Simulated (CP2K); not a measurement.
# C3H8SSi (SMILES C[SiH2]C(C)=S), step by step

Wanted: a geometry optimisation (singlet C3H8SSi, PM6), then energy and forces (doublet C3H8SSi+, PM6), then a structure relaxation (doublet C3H8SSi+, PM6), then energy and forces (singlet C3H8SSi, PM6) of C3H8SSi. 

Program for the calculation: CP2K 2026.2.

4 further runs of the same task are left out: 1 that didn't finish, 3 set aside as unsound or not needed.

**1. The system as given**

C3H8SSi: 13 atoms, total charge 0, spin state singlet. SMILES: `C[SiH2]C(C)=S`. The shape comes from a force field and isn't a relaxed structure. This is one conformer, not always the lowest. The run starts from this shape.

Bond lengths: C1–Si2 1.837 Å, Si2–C3 1.855 Å, C3–C4 1.474 Å, C3–S5 1.697 Å, C1–H6 1.060 Å, C1–H7 1.089 Å, C1–H8 1.145 Å, Si2–H9 1.449 Å, Si2–H10 1.487 Å, C4–H11 1.170 Å, C4–H12 1.048 Å, C4–H13 1.160 Å. Some angles: C1–Si2–C3 110.9°, Si2–C3–C4 123.6°, Si2–C3–S5 118.3°, C4–C3–S5 118.2°, C1–Si2–H9 108.4°, C1–Si2–H10 109.6°, C3–Si2–H9 109.2°, C3–Si2–H10 111.9°, Si2–C1–H6 113.4°, Si2–C1–H7 113.0°.

**2. A structure relaxation at PM6 (run 1)**

qs.inp

```
&GLOBAL
  PROJECT_NAME qs
  RUN_TYPE GEO_OPT
  PRINT_LEVEL LOW
&END GLOBAL

&FORCE_EVAL
  METHOD QUICKSTEP
  &DFT
    &QS
      METHOD PM6
      EPS_DEFAULT 1.0E-10
      &SE
        &COULOMB
          CUTOFF [angstrom] 50
          RC_RANGE [angstrom] 0
        &END COULOMB
        &EXCHANGE
          CUTOFF [angstrom] 50
          RC_RANGE [angstrom] 0
        &END EXCHANGE
      &END SE
    &END QS
    &POISSON
      PERIODIC NONE
      POISSON_SOLVER ANALYTIC
    &END POISSON
    &SCF
      SCF_GUESS ATOMIC
      EPS_SCF 1.0E-07
      MAX_SCF 150
      ADDED_MOS 8
      &DIAGONALIZATION
        ALGORITHM STANDARD
      &END DIAGONALIZATION
      &MIXING
        METHOD DIRECT_P_MIXING
        ALPHA 0.4
      &END MIXING
    &END SCF
    &PRINT
      &MOMENTS
        PERIODIC F
        REFERENCE COM
        MAX_MOMENT 1
      &END MOMENTS
      &MULLIKEN OFF
      &END MULLIKEN
      &HIRSHFELD OFF
      &END HIRSHFELD
    &END PRINT
  &END DFT
  &SUBSYS
    &CELL
      ABC 14.3 14.5 14.2
      PERIODIC NONE
    &END CELL
    &COORD
      C     -1.082000     1.035100     1.391300
      Si    -0.291400     0.925500    -0.263500
      C      0.996000    -0.410200    -0.295800
      C      0.840500    -1.674600    -1.038200
      S      2.433600    -0.162100     0.571200
      H     -1.582600     0.145300     1.677900
      H     -0.399800     1.380500     2.166300
      H     -1.886900     1.848100     1.336300
      H     -1.316900     0.621500    -1.240700
      H      0.273800     2.249900    -0.636000
      H      0.033600    -2.292700    -0.459100
      H      1.699300    -2.263800    -1.155700
      H      0.303400    -1.437200    -2.039100
    &END COORD
    &TOPOLOGY
      &CENTER_COORDINATES
      &END CENTER_COORDINATES
    &END TOPOLOGY
  &END SUBSYS
&END FORCE_EVAL

&MOTION
  &GEO_OPT
    OPTIMIZER BFGS
    MAX_ITER 100
    MAX_FORCE 4.5E-04
    RMS_FORCE 3.0E-04
  &END GEO_OPT
  &PRINT
    &TRAJECTORY
      &EACH
        GEO_OPT 1
      &END EACH
    &END TRAJECTORY
    &FORCES ON
      &EACH
        GEO_OPT 1
      &END EACH
    &END FORCES
    &RESTART OFF
    &END RESTART
    &RESTART_HISTORY OFF
    &END RESTART_HISTORY
  &END PRINT
&END MOTION
```

Launch:

```
$ OMP_NUM_THREADS=1 cp2k.psmp -i qs.inp > qs.out 2>&1
```

Standard output:

```text
CP2K| version string:                                       CP2K version 2026.2
 CP2K| Input file name                                                    qs.inp

 GLOBAL| Basis set file name                                           BASIS_SET
 GLOBAL| Potential file name                                           POTENTIAL
 GLOBAL| Coordinate file name                                      __STD_INPUT__
 GLOBAL| Method name                                                        CP2K
 GLOBAL| Project name                                                         qs
 GLOBAL| Run type                                                        GEO_OPT
 GLOBAL| FFT library                                                       FFTW3
 GLOBAL| Diagonalization library                                       ScaLAPACK
 GLOBAL| Global print level                                                  LOW
 GLOBAL| Total number of message passing processes                             1
 GLOBAL| Number of threads for this process                                    1
 GLOBAL| CPU model name           Intel(R) Xeon(R) Platinum 8259CL CPU @ 2.50GHz

 GENERATE|  Preliminary Number of Bonds generated:                             0
 GENERATE|  Achieved consistency in connectivity generation.

                                   2008 - 2015

 SEMIEMPIRICAL|                             Coulomb Integral cutoff/taper values
 SEMIEMPIRICAL| Cutoff [a.u.]                                             94.486
 SEMIEMPIRICAL| Taper  [a.u.]                                             94.486
 SEMIEMPIRICAL| Range  [a.u.]                                              0.000

 SEMIEMPIRICAL|                            Exchange Integral cutoff/taper values
 SEMIEMPIRICAL| Cutoff [a.u.]                                             94.486
 SEMIEMPIRICAL| Taper  [a.u.]                                             94.486
 SEMIEMPIRICAL| Range  [a.u.]                                              0.000

 TOTAL NUMBERS AND MAXIMUM NUMBERS

  Total number of            - Atomic kinds:                                   4
                             - Atoms:                                         13
                             - Shell sets:                                    20
                             - Shells:                                        20
                             - Primitive Cartesian functions:                120
                             - Cartesian basis functions:                     40
                             - Spherical basis functions:                     38

  Maximum angular momentum of the orbital basis functions:                     2

 SCF PARAMETERS         Density guess:                                    ATOMIC
                        --------------------------------------------------------
                        max_scf:                                             150
                        max_scf_history:                                       0
                        max_diis:                                              4
                        --------------------------------------------------------
                        eps_scf:                                        1.00E-07
                        eps_scf_history:                                0.00E+00
                        eps_diis:                                       1.00E-01
                        eps_eigval:                                     1.00E-05
                        --------------------------------------------------------
                        level_shift [a.u.]:                             0.000000
                        added MOs                                         8    0
                        --------------------------------------------------------
                        Mixing method:                           DIRECT_P_MIXING
                        --------------------------------------------------------
                        No outer SCF

 BFGS| Use rational function optimization for step estimation:                NO
 BFGS| Use model Hessian for initial guess:                                  YES
 BFGS| Restart Hessian:                                                       NO
 BFGS| Trust radius:                                                       0.472

 *******************************************************************************
 ***                     STARTING GEOMETRY OPTIMIZATION                      ***
 ***                                   BFGS                                  ***
 *******************************************************************************

 Extrapolation method: initial_guess

 Number of electrons:                                                         30
 Number of occupied orbitals:                                                 15
 Number of molecular orbitals:                                                23

 Number of orbital functions:                                                 38
 Number of independent orbital functions:                                     38

 SCF WAVEFUNCTION OPTIMIZATION

[... 57 lines left out ...]
  Total energy [eV]:                                         -723.17015435678616
[... 89 lines left out ...]
 SE_DIPOLE| Dipole type                                             non-periodic
[... 31 lines left out ...]
 OPT| Convergence limit for RMS gradient                            0.0003000000
[... 89 lines left out ...]
 OPT| Convergence limit for maximum step size                       0.0030000000
[... 76 lines left out ...]
  Heat of formation [kcal/mol]:                                 2.08078350702721
[... 30 lines left out ...]
 OPT| Maximum gradient is converged                                           NO
[... 76 lines left out ...]
 OPT| Total energy [hartree]                                      -26.5899862215
[... 80 lines left out ...]
  Total energy [eV]:                                         -723.55270557661481
[... 32 lines left out ...]
 OPT| Convergence limit for maximum gradient                        0.0004500000
[... 67 lines left out ...]
 SE_DIPOLE| Derivative [a.u.]       0.00000000       0.00000000       0.00000000
[... 88 lines left out ...]
  *** SCF run converged in    37 steps ***
[... 36 lines left out ...]
 OPT| RMS step size is converged                                              NO
[... 72 lines left out ...]
 SE_DIPOLE| Moment [Debye]          2.22708261       0.58671419       0.46236741
[... 49 lines left out ...]
  Step     Update method      Time    Convergence         Total energy    Change
[... 74 lines left out ...]
 OPT| Convergence limit for RMS step size                           0.0015000000
[... 78 lines left out ...]
 SE_DIPOLE| Moment [a.u.]           0.85996307       0.23907023       0.18532963
[... 31 lines left out ...]
 OPT| RMS gradient is converged                                               NO
[... 86 lines left out ...]
 OPT| Maximum step size is converged                                          NO
[... 68 lines left out ...]
 SE_DIPOLE| Dipole type                                             non-periodic
[... 29 lines left out ...]
 OPT| Convergence limit for RMS gradient                            0.0003000000
[... 72 lines left out ...]
 OPT| Convergence limit for maximum step size                       0.0030000000
[... 62 lines left out ...]
  Heat of formation [kcal/mol]:                                 1.74434740649711
[... 30 lines left out ...]
 OPT| Maximum gradient is converged                                          YES
[... 65 lines left out ...]
 OPT| Total energy [hartree]                                      -26.5904162300
[... 69 lines left out ...]
  Total energy [eV]:                                         -723.56206947868588
[... 32 lines left out ...]
 OPT| Convergence limit for maximum gradient                        0.0004500000
[... 59 lines left out ...]
 SE_DIPOLE| Derivative [a.u.]       0.00000000       0.00000000       0.00000000
[... 69 lines left out ...]
  *** SCF run converged in    18 steps ***
[... 36 lines left out ...]
 OPT| RMS step size is converged                                              NO
[... 67 lines left out ...]
 SE_DIPOLE| Moment [Debye]          2.11371474       0.60748264       0.51147275
[... 49 lines left out ...]
  Step     Update method      Time    Convergence         Total energy    Change
[... 70 lines left out ...]
 OPT| Convergence limit for RMS step size                           0.0015000000
[... 61 lines left out ...]
 SE_DIPOLE| Moment [a.u.]           0.83232601       0.23891533       0.20051010
[... 31 lines left out ...]
 OPT| RMS gradient is converged                                              YES
[... 76 lines left out ...]
 OPT| Maximum step size is converged                                          NO
[... 67 lines left out ...]
 SE_DIPOLE| Dipole type                                             non-periodic
[... 31 lines left out ...]
 OPT| Convergence limit for RMS gradient                            0.0003000000
[... 72 lines left out ...]
 OPT| Convergence limit for maximum step size                       0.0030000000
[... 74 lines left out ...]
  Heat of formation [kcal/mol]:                                 1.74031222109913
[... 30 lines left out ...]
 OPT| Maximum gradient is converged                                          YES
[... 67 lines left out ...]
 OPT| Total energy [hartree]                                      -26.5904213144
[... 4 lines left out ...]
 OPT| Trust radius                                                  0.4724315332
 OPT| Decrease in energy                                                     YES
 OPT| Used time [s]                                                        0.072
 OPT|
 OPT| Maximum step size                                             0.0019671376
 OPT| Convergence limit for maximum step size                       0.0030000000
 OPT| Maximum step size is converged                                         YES
 OPT|
 OPT| RMS step size                                                 0.0007264852
 OPT| Convergence limit for RMS step size                           0.0015000000
 OPT| RMS step size is converged                                             YES
 OPT|
 OPT| Maximum gradient                                              0.0000326405
 OPT| Convergence limit for maximum gradient                        0.0004500000
 OPT| Maximum gradient is converged                                          YES
 OPT|
 OPT| RMS gradient                                                  0.0000127890
 OPT| Convergence limit for RMS gradient                            0.0003000000
 OPT| RMS gradient is converged                                              YES
 OPT| **************************************************************************
 OPT| Estimated peak process memory after this step [MiB]                    189

 *******************************************************************************
 ***                    GEOMETRY OPTIMIZATION COMPLETED                      ***
 *******************************************************************************

 write_final_structure: Optimization converged, writing XYZ file gladly:
  qs-FINAL-1_51.xyz

 write_final_structure: Optimization converged, writing CIF file gladly:
  qs-FINAL-1_51.cif

 write_final_structure: Done!

                    Reevaluating energy at the minimum

 Extrapolation method: ASPC

 Number of electrons:                                                         30
 Number of occupied orbitals:                                                 15
 Number of molecular orbitals:                                                23

 Number of orbital functions:                                                 38
 Number of independent orbital functions:                                     38

 SCF WAVEFUNCTION OPTIMIZATION

  Step     Update method      Time    Convergence         Total energy    Change
  ------------------------------------------------------------------------------
     1 P_Mix/Diag. 0.40E+00    0.0     0.00031504       -26.5904210488 -2.66E+01
     2 P_Mix/Diag. 0.40E+00    0.0     0.00024700       -26.5904211176 -6.87E-08
     3 DIIS/Diag.  0.35E-04    0.0     0.00035608       -26.5904211733 -5.57E-08
     4 DIIS/Diag.  0.18E-05    0.0     0.00000398       -26.5904213142 -1.41E-07
     5 DIIS/Diag.  0.32E-05    0.0     0.00000893       -26.5904213139  2.53E-10
     6 DIIS/Diag.  0.54E-06    0.0     0.00000156       -26.5904213143 -3.91E-10
     7 DIIS/Diag.  0.42E-06    0.0     0.00000055       -26.5904213143 -7.29E-12
     8 DIIS/Diag.  0.37E-06    0.0     0.00000041       -26.5904213143 -1.36E-12
     9 DIIS/Diag.  0.34E-06    0.0     0.00000108       -26.5904213143 -7.74E-13
    10 DIIS/Diag.  0.25E-06    0.0     0.00000030       -26.5904213143 -1.82E-12
    11 DIIS/Diag.  0.28E-06    0.0     0.00000035       -26.5904213143  4.62E-13
    12 DIIS/Diag.  0.25E-06    0.0     0.00000031       -26.5904213143 -4.48E-13
    13 DIIS/Diag.  0.22E-06    0.0     0.00000029       -26.5904213143 -3.13E-13
    14 DIIS/Diag.  0.20E-06    0.0     0.00000013       -26.5904213143 -3.91E-13
    15 DIIS/Diag.  0.19E-06    0.0     0.00000021       -26.5904213143 -1.35E-13
    16 DIIS/Diag.  0.17E-06    0.0     0.00000019       -26.5904213143 -1.42E-13
    17 DIIS/Diag.  0.16E-06    0.0     0.00000016       -26.5904213143 -1.35E-13
    18 DIIS/Diag.  0.14E-06    0.0     0.00000014       -26.5904213143 -1.07E-13
    19 DIIS/Diag.  0.13E-06    0.0     0.00000014       -26.5904213143 -8.53E-14
    20 DIIS/Diag.  0.12E-06    0.0     0.00000013       -26.5904213143 -1.42E-13
    21 DIIS/Diag.  0.12E-06    0.0     0.00000012       -26.5904213143 -7.82E-14
    22 DIIS/Diag.  0.11E-06    0.0     0.00000011       -26.5904213143 -4.97E-14
    23 DIIS/Diag.  0.10E-06    0.0     0.00000011       -26.5904213143 -3.55E-14
    24 DIIS/Diag.  0.93E-07    0.0     0.00000010       -26.5904213143 -1.42E-14

  *** SCF run converged in    24 steps ***

  Core-core repulsion energy [eV]:                           1988.21408971060191
  Core Hamiltonian energy [eV]:                             -1125.41037971265632
  Two-electron integral energy [eV]:                        -3172.73174258055678
  Electronic energy [eV]:                                   -2711.77625100293471

  Total energy [eV]:                                         -723.56216129233292

  Atomic reference energy [eV]:                               723.63762677906686
  Heat of formation [kcal/mol]:                                 1.74027560436752

 SE_DIPOLE| Dipole type                                             non-periodic
 SE_DIPOLE| Moment [a.u.]           0.83376809       0.23638638       0.20188979
 SE_DIPOLE| Moment [Debye]          2.11922689       0.60083419       0.51315261
 SE_DIPOLE| Derivative [a.u.]       0.00000000       0.00000000       0.00000000

 ENERGY| Total FORCE_EVAL ( QS ) energy [hartree]            -26.590421314349960

 MEMORY| Estimated peak process memory [MiB]                                 189

 -------------------------------------------------------------------------------
 -                                                                             -
 -                                T I M I N G                                  -
 -                                                                             -
 -------------------------------------------------------------------------------
 SUBROUTINE                       CALLS  ASD         SELF TIME        TOTAL TIME
                                MAXIMUM       AVERAGE  MAXIMUM  AVERAGE  MAXIMUM
 CP2K                                 1  1.0    0.005    0.005    6.398    6.398
 cp_geo_opt                           1  2.0    0.000    0.000    6.387    6.387
 geoopt_bfgs                          1  3.0    0.014    0.014    6.387    6.387
 cp_eval_at                          53  4.0    0.011    0.011    6.294    6.294
 qs_forces                           52  5.0    0.007    0.007    6.201    6.201
 qs_energies                         53  6.0    0.004    0.004    5.901    5.901
 scf_env_do_scf                      53  7.0    0.004    0.004    5.593    5.593
 scf_env_do_scf_inner_loop         1337  8.0    0.115    0.115    5.589    5.589
 qs_scf_new_mos                    1337  9.0    0.026    0.026    3.985    3.985
 calculate_dm_sparse               1389 10.0    0.015    0.015    2.195    2.195
 cp_dbcsr_plus_fm_fm_t             1389 11.0    0.031    0.031    2.172    2.172
 dbcsr_multiply_generic            1389 12.0    0.086    0.086    1.563    1.563
 rebuild_ks_matrix                 1389  9.9    0.004    0.004    1.418    1.418
 build_se_fock_matrix              1389 10.9    0.032    0.032    1.413    1.413
 qs_ks_update_qs_env               1337  9.0    0.010    0.010    1.280    1.280
 -------------------------------------------------------------------------------

 -------------------------------------------------------------------------------
```

Wall time 7.8 s (1 thread of Intel Xeon Platinum 8259CL at 2.50GHz (Skylake/Cascade Lake), shared host); peak memory 0.19 GiB.

Step by step:

| step | energy from the first frame kept (eV) | largest force (eV/Å) |
| --- | --- | --- |
| 1 | 0.0000 | 1.6853 |
| 4 | -0.1012 | 0.0899 |
| 7 | -0.1073 | 0.0570 |
| 10 | -0.1100 | 0.0580 |
| 13 | -0.1106 | 0.0171 |
| 16 | -0.1107 | 0.0145 |
| 19 | -0.1112 | 0.0418 |
| 22 | -0.1118 | 0.0286 |
| 25 | -0.1121 | 0.0212 |
| 28 | -0.1127 | 0.0297 |
| 31 | -0.1128 | 0.0106 |
| 34 | -0.1128 | 0.0103 |
| 37 | -0.1129 | 0.0045 |
| 40 | -0.1129 | 0.0185 |
| 43 | -0.1130 | 0.0118 |
| 46 | -0.1130 | 0.0057 |
| 49 | -0.1131 | 0.0060 |
| 52 | -0.1131 | 0.0020 |

After the run. Bond lengths: C1–Si2 1.852 Å, Si2–C3 1.890 Å, C3–C4 1.478 Å, C3–S5 1.606 Å, C1–H6 1.101 Å, C1–H7 1.104 Å, C1–H8 1.104 Å, Si2–H9 1.474 Å, Si2–H10 1.474 Å, C4–H11 1.104 Å, C4–H12 1.103 Å, C4–H13 1.104 Å. Some angles: C1–Si2–C3 111.1°, Si2–C3–C4 124.8°, Si2–C3–S5 112.6°, C4–C3–S5 122.6°, C1–Si2–H9 109.8°, C1–Si2–H10 111.9°, C3–Si2–H9 107.7°, C3–Si2–H10 107.7°, Si2–C1–H6 113.3°, Si2–C1–H7 112.2°.

(Part 1 of 4 ends here.)
